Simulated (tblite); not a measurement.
# CH3NSeSi (SMILES N#C[SiH2][SeH]): GFN2-xTB

Aim: the vertical singlet–triplet gap of CH3NSeSi at GFN2-xTB, from 2 runs. The job is set up through a Python script.

The calculation is run with tblite 0.8.0.

32 further runs of the same task are left out: 32 set aside as unsound or not needed.

### Step 1. Starting point

The species is CH3NSeSi (7 atoms), meant as a singlet with charge 0. As SMILES, `N#C[SiH2][SeH]`. The shape comes from GFN2-xTB, which is rough for such elements, and wasn't checked as a minimum. This is one conformer, not always the lowest.

Bond lengths: N1–C2 1.145 Å, C2–Si3 1.869 Å, Si3–Se4 2.283 Å, Si3–H5 1.460 Å, Si3–H6 1.455 Å, Se4–H7 1.437 Å. Angles: N1–C2–Si3 179.5°, C2–Si3–Se4 109.0°, C2–Si3–H5 106.5°, C2–Si3–H6 108.4°, Se4–Si3–H5 110.6°, Se4–Si3–H6 105.9°, Si3–Se4–H7 96.1°, H5–Si3–H6 116.3°.

### Step 2. Energy and gradient at GFN2-xTB

molecule.xyz reads:

```xyz
7
start geometry
N     -0.214330    -2.335980     1.143010
C      0.058920    -1.281580     0.790810
Si     0.490670     0.440720     0.208010
Se    -1.291780     1.310710    -0.922910
H      1.642660     0.302260    -0.677850
H      0.674510     1.288310     1.376600
H     -1.360660     0.275560    -1.917670
```

calc.py reads:

```python
import json
import numpy as np
from tblite.interface import Calculator
from tblite.interface import symbols_to_numbers

symbols = list(map(str, np.loadtxt("molecule.xyz", skiprows=2, usecols=0, dtype=str, ndmin=1)))
numbers = np.array(symbols_to_numbers(symbols))
positions = np.loadtxt("molecule.xyz", skiprows=2, usecols=(1, 2, 3), ndmin=2) / 0.52917721

xtb = Calculator("GFN2-xTB", numbers, positions, charge=0, uhf=0)
xtb.set("verbosity", 0)
xtb.set("accuracy", 0.1)
xtb.add("spin-polarization", 1.0)
wfn = xtb.singlepoint()

print(f"Energy: {wfn.get('energy') * 627.5095:.8f} kcal/mol")
eps = np.atleast_2d(wfn.get("orbital-energies")) * 27.211386
occ = np.atleast_2d(wfn.get("orbital-occupations"))
filled = occ.sum(axis=0) if eps.shape[0] == 1 else occ[0]
homo = np.nonzero(filled > 0.5)[0].max()
print("  MO   occupation   energy/eV")
for i in range(max(0, homo - 4), min(eps.shape[1], homo + 5)):
    print(f"{i + 1:4d} {filled[i]:10.4f} {eps[0, i]:12.4f}")
mu = wfn.get("dipole") * 2.541746
print(f"Dipole moment: {np.linalg.norm(mu):.4f} D, components " + " ".join(f"{c:.4f}" for c in mu))
q = wfn.get("charges")
g = wfn.get("gradient")
print("atom     charge      dE/dx        dE/dy        dE/dz   (Eh/bohr)")
for i, s in enumerate(symbols):
    print(f"{s:<2}{i + 1:<3} {q[i]:9.4f} {g[i, 0]:12.7f} {g[i, 1]:12.7f} {g[i, 2]:12.7f}")
print(f"gradient norm {np.linalg.norm(g):.6f} Eh/bohr")
out = {k: np.asarray(wfn.get(k)).tolist() for k in ("energy", "gradient", "charges", "dipole", "orbital-energies", "orbital-occupations")}
out.update(symbols=symbols, positions=(positions * 0.529177210903).tolist())
json.dump(out, open("results.json", "w"))
```

Launch:

```console
$ python calc.py
```

Log:

```text
Energy: -7192.28705693 kcal/mol
  MO   occupation   energy/eV
   7     1.0000     -13.3329
   8     1.0000     -12.7730
   9     1.0000     -11.9085
  10     1.0000     -11.6191
  11     1.0000     -10.7888
  12     0.0000      -7.4244
  13     0.0000      -7.3359
  14     0.0000      -6.1156
  15     0.0000      -5.8243
Dipole moment: 2.9660 D, components 2.4120 1.5837 -0.6865
atom     charge      dE/dx        dE/dy        dE/dz   (Eh/bohr)
N 1     -0.1804    0.0000290   -0.0001505    0.0002255
C 2      0.0103    0.0000364    0.0001794   -0.0002358
Si3      0.4986    0.0000815   -0.0000399    0.0003024
Se4     -0.3756   -0.0001800    0.0001304    0.0000113
H 5     -0.0485   -0.0000870   -0.0000494   -0.0000596
H 6     -0.0541    0.0000622   -0.0000558   -0.0000130
H 7      0.1497    0.0000578   -0.0000143   -0.0002308
gradient norm 0.000625 Eh/bohr
```

Run time: 0.37 s. Hardware: 1 thread of Intel Xeon at 2.50GHz (Skylake/Cascade Lake), shared host.

### Step 3. The triplet

xtb_job.py reads:

```python
# GFN2-xTB energy and gradient
import json
import numpy as np
from tblite.interface import Calculator

symbols = ["N", "C", "Si", "Se", "H", "H", "H"]
numbers = np.array([7, 6, 14, 34, 1, 1, 1])
positions = np.array([
    [-0.214330, -2.335980, 1.143010],
    [0.058920, -1.281580, 0.790810],
    [0.490670, 0.440720, 0.208010],
    [-1.291780, 1.310710, -0.922910],
    [1.642660, 0.302260, -0.677850],
    [0.674510, 1.288310, 1.376600],
    [-1.360660, 0.275560, -1.917670],
]) / 0.5291772

calculator = Calculator("GFN2-xTB", numbers, positions, charge=0, uhf=2)
calculator.set("accuracy", 0.1)
calculator.add("spin-polarization", 1.0)
result = calculator.singlepoint()

print(f"Energy: {result.get('energy') * 27.211386:.8f} eV")
eps = np.atleast_2d(result.get("orbital-energies")) * 27.211386
occ = np.atleast_2d(result.get("orbital-occupations"))
filled = occ.sum(axis=0) if eps.shape[0] == 1 else occ[0]
homo = np.nonzero(filled > 0.5)[0].max()
print("  MO   occupation   energy/eV")
for i in range(max(0, homo - 4), min(eps.shape[1], homo + 5)):
    print(f"{i + 1:4d} {filled[i]:10.4f} {eps[0, i]:12.4f}")
mu = result.get("dipole") * 2.541746
print(f"|mu|: {np.linalg.norm(mu):.4f} D, components " + " ".join(f"{c:.4f}" for c in mu))
q = result.get("charges")
g = result.get("gradient")
print("atom     charge      dE/dx        dE/dy        dE/dz   (Eh/bohr)")
for i, s in enumerate(symbols):
    print(f"{s:<2}{i + 1:<3} {q[i]:9.4f} {g[i, 0]:12.7f} {g[i, 1]:12.7f} {g[i, 2]:12.7f}")
print(f"gradient norm {np.linalg.norm(g):.6f} Eh/bohr")
out = {k: np.asarray(result.get(k)).tolist() for k in ("energy", "gradient", "charges", "dipole", "orbital-energies", "orbital-occupations")}
out.update(symbols=symbols, positions=(positions * 0.529177210903).tolist())
json.dump(out, open("results.json", "w"))
```

Launch:

```console
$ python xtb_job.py
```

Log:

```text
------------------------------------------------------------
  cycle        total energy    energy error   density error
------------------------------------------------------------
      1     -10.99652649013  -1.1144795E+01   3.5597401E-01
      2     -10.92415388068   7.2372609E-02   2.4574569E-01
      3     -11.19720888461  -2.7305500E-01   2.1104399E-01
      4     -11.30780469818  -1.1059581E-01   8.8770043E-02
      5     -11.31635779095  -8.5530928E-03   7.8039107E-02
      6     -11.32191430205  -5.5565111E-03   3.8922748E-02
      7     -11.32136412321   5.5017884E-04   3.9873326E-02
      8     -11.32423973381  -2.8756106E-03   1.5719718E-02
      9     -11.32367063604   5.6909777E-04   2.3955074E-02
     10     -11.32479643006  -1.1257940E-03   3.3709932E-03
     11     -11.32478900138   7.4286791E-06   3.4820787E-03
     12     -11.32480624515  -1.7243772E-05   1.9153713E-03
     13     -11.32481185415  -5.6089956E-06   5.1439311E-04
     14     -11.32481253417  -6.8001899E-07   1.3785814E-04
     15     -11.32481245157   8.2593202E-08   2.4716607E-04
     16     -11.32481256477  -1.1319861E-07   5.0374276E-05
     17     -11.32481256683  -2.0542146E-09   3.8606191E-05
     18     -11.32481256848  -1.6559465E-09   2.1223993E-05
     19     -11.32481256920  -7.1993611E-10   4.8611551E-06
     20     -11.32481256924  -3.8387071E-11   2.1753188E-06
     21     -11.32481256925  -8.9919183E-12   5.9211208E-07
------------------------------------------------------------

 total:                                   0.021 sec
Energy: -308.16384620 eV
  MO   occupation   energy/eV
   8     1.0000     -12.4020
   9     1.0000     -11.9929
  10     1.0000     -11.7284
  11     1.0000     -11.3829
  12     0.9560      -7.0655
  13     0.0440      -6.9063
  14     0.0000      -6.0655
  15     0.0000      -5.6581
  16     0.0000      -4.9153
|mu|: 3.3233 D, components 0.7954 2.7380 -1.7074
atom     charge      dE/dx        dE/dy        dE/dz   (Eh/bohr)
N 1     -0.1831    0.0179349    0.0595062   -0.0177888
C 2     -0.0179   -0.0270424   -0.0786857    0.0230220
Si3      0.4142   -0.0200488    0.0446902   -0.0171787
Se4     -0.2298    0.0277380   -0.0265480    0.0077804
H 5     -0.0532    0.0013164   -0.0001830   -0.0011833
H 6     -0.0615    0.0030160   -0.0064413    0.0003557
H 7      0.1314   -0.0029141    0.0076615    0.0049927
gradient norm 0.126518 Eh/bohr
```

Run time: 0.35 s. Hardware: 1 thread of Intel Xeon at 2.50GHz (Skylake/Cascade Lake), shared host.

### Step 4. Outcome

Level: GFN2-xTB.

| quantity | value |
| --- | --- |
| singlet: total energy | -11.46164 Eh |
| singlet: dipole moment | 2.97 D |
| singlet: HOMO energy | -10.79 eV |
| singlet: LUMO energy | -7.42 eV |
| singlet: HOMO–LUMO gap | 3.36 eV |
| singlet: largest force on an atom | 0.016 eV/Å |
| triplet: total energy | -11.32481 Eh |
| triplet: dipole moment | 3.32 D |
| triplet: HOMO energy (as the program lists it) | -7.07 eV |
| triplet: LUMO energy (as the program lists it) | -6.91 eV |
| triplet: largest force on an atom | 4.439 eV/Å |
| vertical energy of the triplet above the singlet | 3.723 eV |

In words: At this shape the triplet lies 3.72 eV (359 kJ/mol) above the singlet. Mulliken charges (singlet) run from -0.38 on Se4 to +0.50 on Si3.
